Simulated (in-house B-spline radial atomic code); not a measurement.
# Zn¹⁰⁺: excited configurations

Wanted: excitation energies of Zn¹⁰⁺ as differences of total energies (ΔSCF).

Method: Dirac-Hartree-Fock, average of configuration, Fermi nucleus, basis-set limit. Code: in-house B-spline radial atomic code version 1.

## 1. The atom as given

| Item | Value |
| --- | --- |
| element | zinc (Z = 30) |
| charge | +10 |
| electrons | 20 |
| configuration | [Ar] 3d2 |
| Hamiltonian | Dirac-Coulomb |
| nucleus | Fermi, rms radius 3.928 fm |

The outer shells:

[Ar] 3d2
```
[Ar] core
3d [↑ ][↑ ][  ][  ][  ]
```

The boxes draw the filling by Hund's rule, which heavy ions in jj coupling don't follow; these runs average over all states of the configuration.

The run's settings:

```ini
Z = 30
electrons = 20.0
configuration = [Ar] 3d2
hamiltonian = dirac
method = hf
spin_polarised = False
nucleus = fermi
rms_radius = 3.9283
mass_number = 64
atomic_mass = 63.929141776
speed_of_light = 137.035999084
```

From the earlier run of the reference: total energy -1755.781511 hartree. Levels, eight at most:

```csv
orbital,occupation,energy (eV),<r> (bohr)
2s1/2,2,-1518.74,0.2243
2p1/2,2,-1365.77,0.1950
2p3/2,4,-1341.60,0.1983
3s1/2,2,-404.91,0.6231
3p1/2,2,-350.66,0.6252
3p3/2,4,-346.57,0.6318
3d3/2,0.8,-272.82,0.6045
3d5/2,1.2,-272.19,0.6063
```

## 2. [Ne] 3s2 3p5 3d2 7d1

The settings differ from step 1 so:

```diff
@@ -2,3 +2,3 @@
 electrons = 20.0
-configuration = [Ar] 3d2
+configuration = [Ne] 3s2 3p5 3d2 7d1
 hamiltonian = dirac
```

From the run's result record (rounded, not every field):

```text
{
  "status": "converged",
  "iterations": 9,
  "energy [hartree]": {"total": -1744.4317383, "kinetic": 1778.998365, "nuclear": -3984.44834416, "coulomb": 519.382764461, "exact_exchange": -58.3645236093},
  "breit [hartree]": {"gaunt": 0.8310205, "retardation": -0.0754127, "frequency_dependence": -0.00272062},
  "qed [hartree]": {"self_energy": 0.5623265, "uehling": -0.05167151, "wichmann_kroll": 0.0004145841},
  "recoil [hartree]": 0.01150918,
  "total_with_corrections [hartree]": -1743.15627238,
  "orbitals [hartree, bohr; first row names the columns]": [
    ["name", "occ", "eps", "<r>"],
    ["1s1/2", 2.0, -369.52378, 0.050288],
    ["2s1/2", 2.0, -57.157647, 0.22406],
    ["2p1/2", 2.0, -51.548842, 0.19507],
    ["2p3/2", 4.0, -50.658171, 0.19836],
    ["3s1/2", 2.0, -15.827783, 0.61597],
    ["3p1/2", 1.6667, -13.934813, 0.61495],
    ["3p3/2", 3.3333, -13.780407, 0.62121],
    ["3d3/2", 0.8, -11.076158, 0.58825],
    ["3d5/2", 1.2, -11.051986, 0.58998],
    ["7d3/2", 0.4, -1.3825489, 5.7078],
    ["7d5/2", 0.6, -1.3816545, 5.7117]
  ],
  "sum_r [bohr^k]": {"-1": 132.8152, "1": 12.94856, "2": 40.92682},
  "energy_minus_base [hartree]": 11.3497723,
  "energy_minus_base_with_corrections [hartree]": 11.3440502
}
```

Run time: 1.2 s. Hardware: 1 thread, shared host.

energy_minus_base is the energy less that of the reference run.

## 3. Configuration [Ar] 3d1 4s1

The settings differ from step 2 so:

```diff
@@ -2,3 +2,3 @@
 electrons = 20.0
-configuration = [Ne] 3s2 3p5 3d2 7d1
+configuration = [Ar] 3d1 4s1
 hamiltonian = dirac
```

Main fields:

```text
{
  "status": "converged",
  "iterations": 8,
  "energy [hartree]": {"total": -1752.06097718, "kinetic": 1786.8950985, "nuclear": -4010.76742495, "coulomb": 531.804178237, "exact_exchange": -59.9928289595},
  "breit [hartree]": {"gaunt": 0.8392325, "retardation": -0.07649644, "frequency_dependence": -0.002773302},
  "qed [hartree]": {"self_energy": 0.5635642, "uehling": -0.05176358, "wichmann_kroll": 0.0004153245},
  "recoil [hartree]": 0.01158316,
  "total_with_corrections [hartree]": -1750.77721524,
  "orbitals [hartree, bohr; first row names the columns]": [
    ["name", "occ", "eps", "<r>"],
    ["1s1/2", 2.0, -368.74469, 0.050297],
    ["2s1/2", 2.0, -56.605238, 0.22414],
    ["2p1/2", 2.0, -50.970406, 0.19484],
    ["2p3/2", 4.0, -50.081924, 0.19812],
    ["3s1/2", 2.0, -15.406187, 0.61547],
    ["3p1/2", 2.0, -13.379347, 0.61653],
    ["3p3/2", 4.0, -13.22435, 0.62292],
    ["3d3/2", 0.4, -10.594385, 0.58956],
    ["3d5/2", 0.6, -10.570029, 0.59134],
    ["4s1/2", 1.0, -6.2330266, 1.3518]
  ],
  "sum_r [bohr^k]": {"-1": 133.6925, "1": 8.629167, "2": 6.395158},
  "energy_minus_base [hartree]": 3.72053339,
  "energy_minus_base_with_corrections [hartree]": 3.72310732
}
```

Run time: 0.86 s. Hardware: 1 thread, shared host.

## 4. Run with [Ne] 3s2 3p5 3d2 5p1

The settings differ from step 3 so:

```diff
@@ -2,3 +2,3 @@
 electrons = 20.0
-configuration = [Ar] 3d1 4s1
+configuration = [Ne] 3s2 3p5 3d2 5p1
 hamiltonian = dirac
```

Main fields:

```text
{
  "status": "converged",
  "iterations": 9,
  "energy [hartree]": {"total": -1746.31061284, "kinetic": 1780.89330396, "nuclear": -3993.20327771, "coulomb": 524.40477366, "exact_exchange": -58.4054127525},
  "breit [hartree]": {"gaunt": 0.8318501, "retardation": -0.07556078, "frequency_dependence": -0.002726593},
  "qed [hartree]": {"self_energy": 0.5623102, "uehling": -0.05166878, "wichmann_kroll": 0.0004145628},
  "recoil [hartree]": 0.0115193,
  "total_with_corrections [hartree]": -1745.03447485,
  "orbitals [hartree, bohr; first row names the columns]": [
    ["name", "occ", "eps", "<r>"],
    ["1s1/2", 2.0, -369.23555, 0.050289],
    ["2s1/2", 2.0, -56.888552, 0.22408],
    ["2p1/2", 2.0, -51.278031, 0.19509],
    ["2p3/2", 4.0, -50.387625, 0.19838],
    ["3s1/2", 2.0, -15.578612, 0.61635],
    ["3p1/2", 1.6667, -13.686724, 0.61528],
    ["3p3/2", 3.3333, -13.532578, 0.62156],
    ["3d3/2", 0.8, -10.823778, 0.58942],
    ["3d5/2", 1.2, -10.799684, 0.59116],
    ["5p1/2", 0.33333, -3.2717203, 2.4585],
    ["5p3/2", 0.66667, -3.2553701, 2.4713]
  ],
  "sum_r [bohr^k]": {"-1": 133.1071, "1": 9.710425, "2": 11.12924},
  "energy_minus_base [hartree]": 9.47089773,
  "energy_minus_base_with_corrections [hartree]": 9.46584772
}
```

Run time: 1.1 s. Hardware: 1 thread, shared host.

Radial density 4πr²n(r) and radial functions P(r) = rR(r):

```csv
r (bohr),4πr²n,3p3/2,3d5/2,5p3/2
0.00409,3.419,0.0056,0.0000,0.0018
0.00612,6.647,0.0120,0.0001,0.0040
0.00915,12.16,0.0255,0.0003,0.0084
0.0137,20.37,0.0532,0.0010,0.0175
0.0205,29.91,0.1072,0.0031,0.0353
0.0307,36.41,0.2055,0.0095,0.0675
0.0459,35.07,0.3643,0.0276,0.1194
0.0687,29.80,0.5757,0.0752,0.1873
0.103,33.81,0.7533,0.1883,0.2405
0.154,42.15,0.6882,0.4153,0.2054
0.230,30.77,0.1537,0.7779,0.0079
0.344,15.70,-0.7616,1.1752,-0.2840
0.515,18.02,-1.3812,1.3186,-0.3246
0.771,10.47,-1.1032,0.9796,0.1542
1.15,1.686,-0.4059,0.4096,0.5278
1.73,0.05698,-0.0506,0.0693,-0.1738
2.58,0.6360,-0.0016,0.0032,-0.7973
3.86,0.09229,-0.0001,0.0000,-0.3058
5.78,0.0002954,0.0000,0.0000,-0.0174
8.65,6.462e-09,0.0000,0.0000,-0.0001
```

On the record's full grid the radial density has clear maxima near r = 0.037, 0.15, 0.52, 2.6 bohr.

X-ray form factor of the spherical density:

```csv
sinθ/λ (1/Å),f (electrons)
0,20.000
0.1,19.275
0.2,17.853
0.3,16.463
0.4,14.952
0.6,11.685
0.8,9.187
1,7.570
1.4,5.840
1.8,4.681
2.5,2.965
4,1.417
6,0.964
```

## 5. [Ne] 3s2 3p5 3d2 6d1

The settings differ from step 4 so:

```diff
@@ -2,3 +2,3 @@
 electrons = 20.0
-configuration = [Ne] 3s2 3p5 3d2 5p1
+configuration = [Ne] 3s2 3p5 3d2 6d1
 hamiltonian = dirac
```

Main fields:

```text
{
  "status": "converged",
  "iterations": 9,
  "energy [hartree]": {"total": -1744.96959295, "kinetic": 1779.53560701, "nuclear": -3987.2328201, "coulomb": 521.09909468, "exact_exchange": -58.3714745328},
  "breit [hartree]": {"gaunt": 0.8310601, "retardation": -0.07542502, "frequency_dependence": -0.002720345},
  "qed [hartree]": {"self_energy": 0.5623184, "uehling": -0.05167086, "wichmann_kroll": 0.0004145789},
  "recoil [hartree]": 0.01151151,
  "total_with_corrections [hartree]": -1743.69410466,
  "orbitals [hartree, bohr; first row names the columns]": [
    ["name", "occ", "eps", "<r>"],
    ["1s1/2", 2.0, -369.43036, 0.050288],
    ["2s1/2", 2.0, -57.06468, 0.22406],
    ["2p1/2", 2.0, -51.455699, 0.19508],
    ["2p3/2", 4.0, -50.56506, 0.19837],
    ["3s1/2", 2.0, -15.741282, 0.61612],
    ["3p1/2", 1.6667, -13.848333, 0.61514],
    ["3p3/2", 3.3333, -13.694029, 0.62141],
    ["3d3/2", 0.8, -10.989571, 0.58818],
    ["3d5/2", 1.2, -10.965425, 0.58991],
    ["6d3/2", 0.4, -1.9210837, 4.0379],
    ["6d5/2", 0.6, -1.9196179, 4.0412]
  ],
  "sum_r [bohr^k]": {"-1": 132.908, "1": 11.27946, "2": 22.69225},
  "energy_minus_base [hartree]": 10.8119176,
  "energy_minus_base_with_corrections [hartree]": 10.8062179
}
```

Wall time 1.1 s (1 thread, shared host).

## 6. Run with [Ar] 3d1 6p1

The settings differ from step 5 so:

```diff
@@ -2,3 +2,3 @@
 electrons = 20.0
-configuration = [Ne] 3s2 3p5 3d2 6d1
+configuration = [Ar] 3d1 6p1
 hamiltonian = dirac
```

Main fields:

```text
{
  "status": "converged",
  "iterations": 9,
  "energy [hartree]": {"total": -1747.97239887, "kinetic": 1782.70753501, "nuclear": -3993.18874326, "coulomb": 522.353355362, "exact_exchange": -59.8445459819},
  "breit [hartree]": {"gaunt": 0.8381623, "retardation": -0.0764256, "frequency_dependence": -0.002784549},
  "qed [hartree]": {"self_energy": 0.5624051, "uehling": -0.05166424, "wichmann_kroll": 0.0004145313},
  "recoil [hartree]": 0.01155518,
  "total_with_corrections [hartree]": -1746.69073613,
  "orbitals [hartree, bohr; first row names the columns]": [
    ["name", "occ", "eps", "<r>"],
    ["1s1/2", 2.0, -369.28411, 0.050297],
    ["2s1/2", 2.0, -57.109411, 0.22414],
    ["2p1/2", 2.0, -51.487884, 0.19479],
    ["2p3/2", 4.0, -50.598987, 0.19806],
    ["3s1/2", 2.0, -15.849833, 0.61476],
    ["3p1/2", 2.0, -13.839662, 0.61469],
    ["3p3/2", 4.0, -13.683837, 0.62098],
    ["3d3/2", 0.4, -11.06308, 0.5867],
    ["3d5/2", 0.6, -11.03848, 0.58845],
    ["6p1/2", 0.33333, -2.1479467, 3.7722],
    ["6p3/2", 0.66667, -2.1392707, 3.7879]
  ],
  "sum_r [bohr^k]": {"-1": 133.1066, "1": 11.04391, "2": 20.32827},
  "energy_minus_base [hartree]": 7.8091117,
  "energy_minus_base_with_corrections [hartree]": 7.80958644
}
```

Wall time 1.1 s (1 thread, shared host).

## 7. [Ar] 3d1 7p1

The settings differ from step 6 so:

```diff
@@ -2,3 +2,3 @@
 electrons = 20.0
-configuration = [Ar] 3d1 6p1
+configuration = [Ar] 3d1 7p1
 hamiltonian = dirac
```

Main fields:

```text
{
  "status": "converged",
  "iterations": 9,
  "energy [hartree]": {"total": -1747.3452685, "kinetic": 1782.07720042, "nuclear": -3990.13768412, "coulomb": 520.548768947, "exact_exchange": -59.8335537433},
  "breit [hartree]": {"gaunt": 0.8379722, "retardation": -0.07638936, "frequency_dependence": -0.002783396},
  "qed [hartree]": {"self_energy": 0.5624114, "uehling": -0.05166504, "wichmann_kroll": 0.0004145376},
  "recoil [hartree]": 0.01155185,
  "total_with_corrections [hartree]": -1746.06375631,
  "orbitals [hartree, bohr; first row names the columns]": [
    ["name", "occ", "eps", "<r>"],
    ["1s1/2", 2.0, -369.38528, 0.050297],
    ["2s1/2", 2.0, -57.206359, 0.22413],
    ["2p1/2", 2.0, -51.585263, 0.19479],
    ["2p3/2", 4.0, -50.6963, 0.19806],
    ["3s1/2", 2.0, -15.940331, 0.61463],
    ["3p1/2", 2.0, -13.929916, 0.61454],
    ["3p3/2", 4.0, -13.774001, 0.62083],
    ["3d3/2", 0.4, -11.154346, 0.58643],
    ["3d5/2", 0.6, -11.12972, 0.58818],
    ["7p1/2", 0.33333, -1.5184202, 5.3609],
    ["7p3/2", 0.66667, -1.5132651, 5.3794]
  ],
  "sum_r [bohr^k]": {"-1": 133.0049, "1": 12.63301, "2": 36.56932},
  "energy_minus_base [hartree]": 8.43624207,
  "energy_minus_base_with_corrections [hartree]": 8.43656625
}
```

Wall time 1.1 s (1 thread, shared host).

## 8. Configuration [Ar] 3d1 5s1

The settings differ from step 7 so:

```diff
@@ -2,3 +2,3 @@
 electrons = 20.0
-configuration = [Ar] 3d1 7p1
+configuration = [Ar] 3d1 5s1
 hamiltonian = dirac
```

Main fields:

```text
{
  "status": "converged",
  "iterations": 8,
  "energy [hartree]": {"total": -1749.36696831, "kinetic": 1784.14041938, "nuclear": -3999.34214326, "coulomb": 525.716118757, "exact_exchange": -59.8813631891},
  "breit [hartree]": {"gaunt": 0.8383521, "retardation": -0.07640783, "frequency_dependence": -0.002778221},
  "qed [hartree]": {"self_energy": 0.562905, "uehling": -0.05170744, "wichmann_kroll": 0.0004148762},
  "recoil [hartree]": 0.01156877,
  "total_with_corrections [hartree]": -1748.08462101,
  "orbitals [hartree, bohr; first row names the columns]": [
    ["name", "occ", "eps", "<r>"],
    ["1s1/2", 2.0, -369.09798, 0.050297],
    ["2s1/2", 2.0, -56.932307, 0.22413],
    ["2p1/2", 2.0, -51.305921, 0.19481],
    ["2p3/2", 4.0, -50.417111, 0.19808],
    ["3s1/2", 2.0, -15.68688, 0.61475],
    ["3p1/2", 2.0, -13.670877, 0.61513],
    ["3p3/2", 4.0, -13.515248, 0.62144],
    ["3d3/2", 0.4, -10.892622, 0.58734],
    ["3d5/2", 0.6, -10.86808, 0.58909],
    ["5s1/2", 1.0, -3.5369552, 2.3539]
  ],
  "sum_r [bohr^k]": {"-1": 133.3117, "1": 9.618598, "2": 10.51482},
  "energy_minus_base [hartree]": 6.41454226,
  "energy_minus_base_with_corrections [hartree]": 6.41570155
}
```

Wall time 0.88 s (1 thread, shared host).

## 9. [Ne] 3s2 3p5 3d2 5s1

The settings differ from step 8 so:

```diff
@@ -2,3 +2,3 @@
 electrons = 20.0
-configuration = [Ar] 3d1 5s1
+configuration = [Ne] 3s2 3p5 3d2 5s1
 hamiltonian = dirac
```

Main fields:

```text
{
  "status": "converged",
  "iterations": 8,
  "energy [hartree]": {"total": -1746.58326793, "kinetic": 1781.19756918, "nuclear": -3994.05182368, "coulomb": 524.687627764, "exact_exchange": -58.4166411897},
  "breit [hartree]": {"gaunt": 0.8316239, "retardation": -0.07546488, "frequency_dependence": -0.002717748},
  "qed [hartree]": {"self_energy": 0.562824, "uehling": -0.05171375, "wichmann_kroll": 0.0004149216},
  "recoil [hartree]": 0.0115286,
  "total_with_corrections [hartree]": -1745.30677288,
  "orbitals [hartree, bohr; first row names the columns]": [
    ["name", "occ", "eps", "<r>"],
    ["1s1/2", 2.0, -369.22509, 0.050288],
    ["2s1/2", 2.0, -56.877952, 0.22406],
    ["2p1/2", 2.0, -51.263483, 0.19509],
    ["2p3/2", 4.0, -50.373018, 0.19838],
    ["3s1/2", 2.0, -15.567719, 0.61605],
    ["3p1/2", 1.6667, -13.669328, 0.61545],
    ["3p3/2", 3.3333, -13.51518, 0.62173],
    ["3d3/2", 0.8, -10.807163, 0.58943],
    ["3d5/2", 1.2, -10.78307, 0.59117],
    ["5s1/2", 1.0, -3.5335025, 2.3559]
  ],
  "sum_r [bohr^k]": {"-1": 133.1353, "1": 9.599542, "2": 10.50499},
  "energy_minus_base [hartree]": 9.19824264,
  "energy_minus_base_with_corrections [hartree]": 9.19354968
}
```

Wall time 0.95 s (1 thread, shared host).

## 10. All configurations in order

| net move | configuration | energy above the reference (eV) | with Breit, QED, recoil (eV) | largest <r> (bohr) |
| --- | --- | --- | --- | --- |
| 3d → 4s | [Ar] 3d1 4s1 | 101.24 | 101.31 | 1.35 |
| 3d → 5s | [Ar] 3d1 5s1 | 174.55 | 174.58 | 2.35 |
| 3d → 6p | [Ar] 3d1 6p1 | 212.50 | 212.51 | 3.79 |
| 3d → 7p | [Ar] 3d1 7p1 | 229.56 | 229.57 | 5.38 |
| 3p → 5s | [Ne] 3s2 3p5 3d2 5s1 | 250.30 | 250.17 | 2.36 |
| 3p → 5p | [Ne] 3s2 3p5 3d2 5p1 | 257.72 | 257.58 | 2.47 |
| 3p → 6d | [Ne] 3s2 3p5 3d2 6d1 | 294.21 | 294.05 | 4.04 |
| 3p → 7d | [Ne] 3s2 3p5 3d2 7d1 | 308.84 | 308.69 | 5.71 |

Quantum defects of the promoted electron, δ = n − ζ/√(−2ε) with ζ = 11 and ε its orbital energy in hartree:

| promotion | δ |
| --- | --- |
| 3d → 4s | 0.884 |
| 3d → 5s | 0.864 |
| 3d → 6p | 0.686 |
| 3d → 7p | 0.681 |
| 3p → 5s | 0.862 |
| 3p → 5p | 0.693 |
| 3p → 6d | 0.387 |
| 3p → 7d | 0.384 |

The lowest of them is 3d → 4s at 101.24 eV and the highest 3p → 7d at 308.84 eV. Koopmans' estimate of the ionisation threshold is 272.19 eV; 2 configurations exceed it by over 2 % and could autoionise. Of those tabulated, the defect is largest for 4s (0.88) and least for 7d (0.38): low angular momentum penetrates the core, high angular momentum stays outside it. Two partly filled shells share a symmetry and can mix in the average, which may lower the energy, for: 3p → 5p; 3p → 6d; 3p → 7d. These are averages over configurations, without correlation, not spectroscopic levels.
